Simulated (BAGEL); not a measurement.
# One shape, several levels: SiH2SCl2 (SMILES S[SiH](Cl)Cl)

Aim: a comparison of 3 runs (B3LYP/6-31G*, PBE0/6-31G*, RI-MP2/6-31G*) of SiH2SCl2. 

The results are computed with BAGEL 1.2.2.

### 1 Starting point

The species is SiH2SCl2 (6 atoms), meant as a singlet with charge 0. As SMILES, `S[SiH](Cl)Cl`. The coordinates come from a PBE0-D4/def2-TZVP relaxation. This is one conformer, not always the lowest.

Bond lengths: S1–Si2 2.113 Å, Si2–Cl3 2.036 Å, Si2–Cl4 2.042 Å, S1–H5 1.346 Å, Si2–H6 1.474 Å. Angles: S1–Si2–Cl3 105.8°, S1–Si2–Cl4 111.9°, Cl3–Si2–Cl4 110.0°, S1–Si2–H6 113.3°, Cl3–Si2–H6 109.1°, Cl4–Si2–H6 106.7°, Si2–S1–H5 92.9°.

### 2 The energy at B3LYP/6-31G(d) (density fitting with qzvpp-jkfit, spherical functions) (run 1)

job.json reads:

```json
{ "bagel" : [

{
  "title" : "molecule",
  "basis" : "6-31gs.json",
  "df_basis" : "qzvpp-jkfit",
  "angstrom" : true,
  "geometry" : [
    { "atom" : "S", "xyz" : [   -1.479200,    0.743900,   -0.447400 ] },
    { "atom" : "Si", "xyz" : [    0.298900,   -0.115500,    0.304700 ] },
    { "atom" : "Cl", "xyz" : [   -0.078900,   -0.550300,    2.257200 ] },
    { "atom" : "Cl", "xyz" : [    0.810100,   -1.815900,   -0.703600 ] },
    { "atom" : "H", "xyz" : [   -0.968900,    0.884900,   -1.684800 ] },
    { "atom" : "H", "xyz" : [    1.460000,    0.788900,    0.227800 ] }
  ]
},
{ "title" : "ks", "xc_func" : "b3lyp" },
{ "title" : "print", "file" : "orbitals.molden", "orbitals" : true }

]}
```

The basis set 6-31G* is read from a file made from the Basis Set Exchange's data (not shown).

Launch:

```bash
$ BAGEL_NUM_THREADS=1 BAGEL job.json > job.out
```

What it wrote:

```text
* using 1 threads per process

  ===============================================================
  ===============================================================

  *** Geometry ***

  { "atom" : "S", "xyz" : [     -2.795283,      1.405767,     -0.845463 ] },
  { "atom" : "Si", "xyz" : [      0.564839,     -0.218263,      0.575800 ] },
  { "atom" : "Cl", "xyz" : [     -0.149099,     -1.039916,      4.265490 ] },
  { "atom" : "Cl", "xyz" : [      1.530867,     -3.431554,     -1.329611 ] },
  { "atom" : "H", "xyz" : [     -1.830956,      1.672219,     -3.183811 ] },
  { "atom" : "H", "xyz" : [      2.759000,      1.490805,      0.430480 ] },

  Number of auxiliary basis functions:      548

  Since a DF basis is specified, we compute 2- and 3-index integrals:
    o Being stored without compression. Storage requirement is 0.025 GB

  Number of basis functions:       76
  Number of electrons      :       66

    * METHOD: MOLECULE                             0.32

  *** Kohn-Sham DFT ***

    * Removing 11084 points whose weight is below 1.00e-10
    * Grid points: 78352

  === Nuclear Repulsion ===
   338.9534496214

       - DIIS with orbital gradients will be used.

  === KS iteration (b3lyp / 6-31gs.json) ===
      0      -1582.50513516          0.13976506           0.33
      1      -1550.01511427          0.15467544           0.32
      2      -1460.03371101          0.14528436           0.31
      3      -1586.06309388          0.12570080           0.31
      4      -1608.12878180          0.03013115           0.32
      5      -1609.05902498          0.01872652           0.32
      6      -1609.36731448          0.00499794           0.33
      7      -1609.38886319          0.00116615           0.33
      8      -1609.38979778          0.00044321           0.32
      9      -1609.38990323          0.00015680           0.32
     10      -1609.38991912          0.00003807           0.32
     11      -1609.38992028          0.00000657           0.32
     12      -1609.38992031          0.00000413           0.32
     13      -1609.38992032          0.00000059           0.32
     14      -1609.38992032          0.00000009           0.32
     15      -1609.38992032          0.00000005           0.32
     16      -1609.38992032          0.00000002           0.32
     17      -1609.38992032          0.00000000           0.32
    * SCF iteration converged.

    * Permanent dipole moment:
           (   -0.261487,    -0.460748,     0.501759) a.u.

    * METHOD: KS                                   6.13

    * METHOD: PRINT                                0.02

  ===============================================================
```

Wall time 6.6 s (1 thread of Arm Neoverse V1, shared host); peak memory 0.35 GiB.

### 3 A single-point energy at PBE0/6-31G(d) (density fitting with qzvpp-jkfit, spherical functions) (run 2)

input.json reads:

```json
{ "bagel": [

{
  "title": "molecule",
  "basis": "6-31gs.json",
  "df_basis": "qzvpp-jkfit",
  "angstrom": "true",
  "geometry": [
    { "atom": "S", "xyz": [      -1.479200,       0.743900,      -0.447400 ] },
    { "atom": "Si", "xyz": [       0.298900,      -0.115500,       0.304700 ] },
    { "atom": "Cl", "xyz": [      -0.078900,      -0.550300,       2.257200 ] },
    { "atom": "Cl", "xyz": [       0.810100,      -1.815900,      -0.703600 ] },
    { "atom": "H", "xyz": [      -0.968900,       0.884900,      -1.684800 ] },
    { "atom": "H", "xyz": [       1.460000,       0.788900,       0.227800 ] }
  ]
},

{
  "title": "ks",
  "xc_func": "pbe0"
},

{
  "title": "print",
  "file": "orbitals.molden",
  "orbitals": "true"
}

]}
```

The basis set 6-31G* is read from a file made from the Basis Set Exchange's data (not shown).

Launch:

```bash
$ BAGEL_NUM_THREADS=1 BAGEL input.json > input.out
```

What it wrote:

```text
* using 1 threads per process

  ===============================================================
  ===============================================================

  *** Geometry ***

  { "atom" : "S", "xyz" : [     -2.795283,      1.405767,     -0.845463 ] },
  { "atom" : "Si", "xyz" : [      0.564839,     -0.218263,      0.575800 ] },
  { "atom" : "Cl", "xyz" : [     -0.149099,     -1.039916,      4.265490 ] },
  { "atom" : "Cl", "xyz" : [      1.530867,     -3.431554,     -1.329611 ] },
  { "atom" : "H", "xyz" : [     -1.830956,      1.672219,     -3.183811 ] },
  { "atom" : "H", "xyz" : [      2.759000,      1.490805,      0.430480 ] },

  Number of auxiliary basis functions:      548

  Since a DF basis is specified, we compute 2- and 3-index integrals:
    o Being stored without compression. Storage requirement is 0.025 GB

  Number of basis functions:       76
  Number of electrons      :       66

    * METHOD: MOLECULE                             0.32

  *** Kohn-Sham DFT ***

    * Removing 11084 points whose weight is below 1.00e-10
    * Grid points: 78352

  === Nuclear Repulsion ===
   338.9534496214

       - DIIS with orbital gradients will be used.

  === KS iteration (pbe0 / 6-31gs.json) ===
      0      -1581.94375486          0.13947413           0.32
      1      -1551.25857054          0.14694753           0.30
      2      -1460.39926265          0.14595276           0.30
      3      -1588.79001992          0.11239006           0.30
      4      -1607.72629140          0.03081610           0.30
      5      -1608.19321194          0.02390747           0.30
      6      -1608.75658919          0.00377737           0.31
      7      -1608.76703054          0.00161450           0.31
      8      -1608.76850812          0.00073451           0.32
      9      -1608.76889720          0.00014349           0.32
     10      -1608.76891097          0.00002399           0.31
     11      -1608.76891131          0.00000402           0.32
     12      -1608.76891133          0.00000212           0.32
     13      -1608.76891133          0.00000025           0.32
     14      -1608.76891133          0.00000016           0.31
     15      -1608.76891133          0.00000006           0.31
     16      -1608.76891133          0.00000002           0.31
     17      -1608.76891133          0.00000000           0.31
    * SCF iteration converged.

    * Permanent dipole moment:
           (   -0.280965,    -0.473147,     0.521650) a.u.

    * METHOD: KS                                   5.95

    * METHOD: PRINT                                0.02

  ===============================================================
```

Run time: 6.6 s. Hardware: 1 thread of Arm Neoverse V1, shared host; peak memory 0.34 GiB.

### 4 A single-point energy at RI-MP2/6-31G(d) (density fitting with qzvpp-jkfit, spherical functions) (run 3)

calc.json reads:

```json
{ "bagel" : [

{
  "title" : "molecule",
  "basis" : "6-31gs.json",
  "df_basis" : "qzvpp-jkfit",
  "angstrom" : "true",
  "geometry" : [
    { "atom" : "S", "xyz" : [      -1.479200,       0.743900,      -0.447400 ] },
    { "atom" : "Si", "xyz" : [       0.298900,      -0.115500,       0.304700 ] },
    { "atom" : "Cl", "xyz" : [      -0.078900,      -0.550300,       2.257200 ] },
    { "atom" : "Cl", "xyz" : [       0.810100,      -1.815900,      -0.703600 ] },
    { "atom" : "H", "xyz" : [      -0.968900,       0.884900,      -1.684800 ] },
    { "atom" : "H", "xyz" : [       1.460000,       0.788900,       0.227800 ] }
  ]
},

{
  "title" : "hf"
},

{
  "title" : "mp2",
  "ncore" : 20
}

]}
```

The basis set 6-31G* is read from a file made from the Basis Set Exchange's data (not shown).

Launch:

```bash
$ BAGEL_NUM_THREADS=1 BAGEL calc.json > calc.out
```

What it wrote:

```text
* using 1 threads per process

  ===============================================================
  ===============================================================

  *** Geometry ***

  { "atom" : "S", "xyz" : [     -2.795283,      1.405767,     -0.845463 ] },
  { "atom" : "Si", "xyz" : [      0.564839,     -0.218263,      0.575800 ] },
  { "atom" : "Cl", "xyz" : [     -0.149099,     -1.039916,      4.265490 ] },
  { "atom" : "Cl", "xyz" : [      1.530867,     -3.431554,     -1.329611 ] },
  { "atom" : "H", "xyz" : [     -1.830956,      1.672219,     -3.183811 ] },
  { "atom" : "H", "xyz" : [      2.759000,      1.490805,      0.430480 ] },

  Number of auxiliary basis functions:      548

  Since a DF basis is specified, we compute 2- and 3-index integrals:
    o Being stored without compression. Storage requirement is 0.025 GB

  Number of basis functions:       76
  Number of electrons      :       66

    * METHOD: MOLECULE                             0.33

  *** RHF ***

  === Nuclear Repulsion ===
   338.9534496214

      * DIIS with orbital gradients will be used.

  === RHF iteration (6-31gs.json) ===
      0      -1606.58810151          0.01034255           0.10
      1      -1606.66204208          0.00487143           0.10
      2      -1606.67736172          0.00097392           0.10
      3      -1606.67831995          0.00017973           0.10
      4      -1606.67835511          0.00004572           0.09
      5      -1606.67835828          0.00001035           0.10
      6      -1606.67835845          0.00000239           0.09
      7      -1606.67835846          0.00000062           0.10
      8      -1606.67835846          0.00000026           0.10
      9      -1606.67835846          0.00000008           0.10
     10      -1606.67835846          0.00000002           0.10
     11      -1606.67835846          0.00000001           0.09
    * SCF iteration converged.

    * Permanent dipole moment:
           (   -0.326415,    -0.532480,     0.531242) a.u.

    * METHOD: HF                                   1.36

  *** RHF ***

  === Nuclear Repulsion ===
   338.9534496214

      * DIIS with orbital gradients will be used.

  === RHF iteration (6-31gs.json) ===
      0      -1606.67835846          0.00000000           0.09
    * SCF iteration converged.

    * Permanent dipole moment:
           (   -0.326415,    -0.532480,     0.531242) a.u.

  === DF-MP2 calculation ===

    * freezing 20 orbitals
    * 3-index integral transformation done
    * assembly done

      MP2 correlation energy:   -0.4481650047      0.03

      MP2 total energy:       -1607.1265234613

    * METHOD: MP2                                  0.23

  ===============================================================
```

It took 2 s on 1 thread of Arm Neoverse V1, shared host; peak memory 0.13 GiB.

### 5 All runs side by side

```csv
run,level,frozen core orbitals,energy (Eh),dipole moment (D),HOMO energy (eV),LUMO energy (eV),wall time
1,"B3LYP/6-31G* (density fitting with qzvpp-jkfit, spherical functions)",–,-1609.389920,1.85,-7.84,-0.29,6.6 s
2,"PBE0/6-31G* (density fitting with qzvpp-jkfit, spherical functions)",–,-1608.768911,1.93,-8.16,-0.14,6.6 s
3,"RI-MP2/6-31G* (density fitting with qzvpp-jkfit, spherical functions)",20,-1607.126523,–,–,–,2 s
```

### 6 What came out

| quantity | value |
| --- | --- |
| run 3: total energy | -1607.12652 Eh |
| run 3: correlation energy (20 core orbitals frozen) | -448.2 mEh |

Totals of different functionals can't be ranked against each other. All runs together took 15 s, the longest 6.6 s.
